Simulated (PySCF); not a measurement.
# CCSDTQ/STO-3G run of GeH2 (SMILES [H][Ge][H])

What is the energy change on altering one bond length of GeH2 at CCSDTQ/STO-3G? 

Program for the calculation: PySCF 2.14.0.

13 further runs of the same task are left out: 1 that didn't finish, 12 set aside as unsound or not needed.

### Step 1. The system as given

GeH2 has 3 atoms, charge 0, and is taken as a singlet. As SMILES, `[H][Ge][H]`. Geometry: a GFN2-xTB relaxation, a rough one for these elements and not checked as a minimum.

Bond lengths: Ge1–H2 1.609 Å, Ge1–H3 1.607 Å. Angles: H2–Ge1–H3 86.5°.

### Step 2. A single-point energy at CCSDTQ/STO-3G

Input file input.py:

```python
from pyscf import gto, scf, cc

mol = gto.M(
    atom='''
Ge       0.004590      -0.009050      -0.781020
H        1.098840      -0.017820       0.398440
H       -1.103430       0.026870       0.382580
''',
    verbose=3,
    charge=0,
    basis='sto-3g',
    max_memory=1860,
)

hf = scf.RHF(mol)
hf.conv_tol = 1e-10
hf.kernel()
if not hf.converged:
    hf = hf.newton().run(hf.mo_coeff, hf.mo_occ)

mycc = cc.CCSDTQ(hf, frozen=9)
mycc.kernel()
e_final = mycc.e_tot
print('Final energy', e_final)
```

The run is started by

```sh
OMP_NUM_THREADS=1 python input.py
```

The log of the run:

```text
converged SCF energy = -2052.81779585146
_make_eris_incore_RCCSDTQ
RCCSDTQ converged
E(RCCSDTQ) = -2052.871917812962   E_corr = -0.05412196150216624
E_corr(same-spin) = -0.000222015458158845
E_corr(oppo-spin) = -0.0538999460440074
Final energy -2052.871917812962
```

Run time: 3.3 s. Hardware: 1 thread of Arm Neoverse V2, shared host; peak memory 0.11 GiB.

### Step 3. The distorted shape

Input file input.py:

```python
from pyscf import gto, cc

molecule = gto.Mole()
molecule.atom = '''
Ge     1.055548    -0.051040    -2.575302
H      3.123381    -0.067613    -0.346445
H     -2.085180     0.050777     0.722971
'''
molecule.max_memory = 1860
molecule.basis = 'sto-3g'
molecule.spin = 0
molecule.unit = 'bohr'
molecule.verbose = 3
molecule.build()

mf = molecule.RHF()
mf.conv_tol = 1e-10
mf.kernel()
if not mf.converged:
    mf = mf.newton().run(mf.mo_coeff, mf.mo_occ)

mycc = cc.CCSDTQ(mf, frozen=9)
mycc.kernel()
etot = mycc.e_tot
print('Final energy', etot)
```

The run is started by

```sh
OMP_NUM_THREADS=1 python input.py
```

The log of the run:

```text
converged SCF energy = -2052.67242958815
_make_eris_incore_RCCSDTQ
RCCSDTQ converged
E(RCCSDTQ) = -2052.77377860582   E_corr = -0.1013490176681479
E_corr(same-spin) = -0.000243970425056747
E_corr(oppo-spin) = -0.101105047243091
Final energy -2052.7737786058196
```

Run time: 3.6 s. Hardware: 1 thread of Arm Neoverse V2, shared host; peak memory 0.12 GiB.

### Step 4. What came out

Level: CCSDTQ/STO-3G, 9 core orbitals frozen.

| quantity | value |
| --- | --- |
| first shape: total energy | -2052.87192 Eh |
| first shape: dipole moment (Hartree–Fock density) | 0.16 D |
| first shape: HOMO energy (Hartree–Fock orbitals) | -6.47 eV |
| first shape: LUMO energy (Hartree–Fock orbitals) | 4.69 eV |
| first shape: HOMO–LUMO gap (Hartree–Fock orbitals) | 11.16 eV |
| first shape: correlation energy (9 core orbitals frozen) | -54.1 mEh |
| first shape: T1 diagnostic | 0.006 |
| distorted shape: total energy | -2052.77378 Eh |
| distorted shape: dipole moment (Hartree–Fock density) | 1.72 D |
| distorted shape: HOMO energy (Hartree–Fock orbitals) | -5.35 eV |
| distorted shape: LUMO energy (Hartree–Fock orbitals) | 4.25 eV |
| distorted shape: HOMO–LUMO gap (Hartree–Fock orbitals) | 9.60 eV |
| distorted shape: correlation energy (9 core orbitals frozen) | -101.3 mEh |
| distorted shape: T1 diagnostic | 0.018 |
| energy change with the Ge1–H3 bond stretched from 1.607 to 2.411 Å | 2.671 eV |

With the Ge1–H3 bond stretched from 1.607 to 2.411 Å the energy rises by 2.67 eV (62 kcal/mol). The first shape isn't relaxed at this level, so the change isn't measured from a minimum. The minimal basis adds a large error of its own. Mulliken charges (first shape) of the mean-field density run from -0.19 on H2 to +0.37 on Ge1; they depend strongly on the basis.
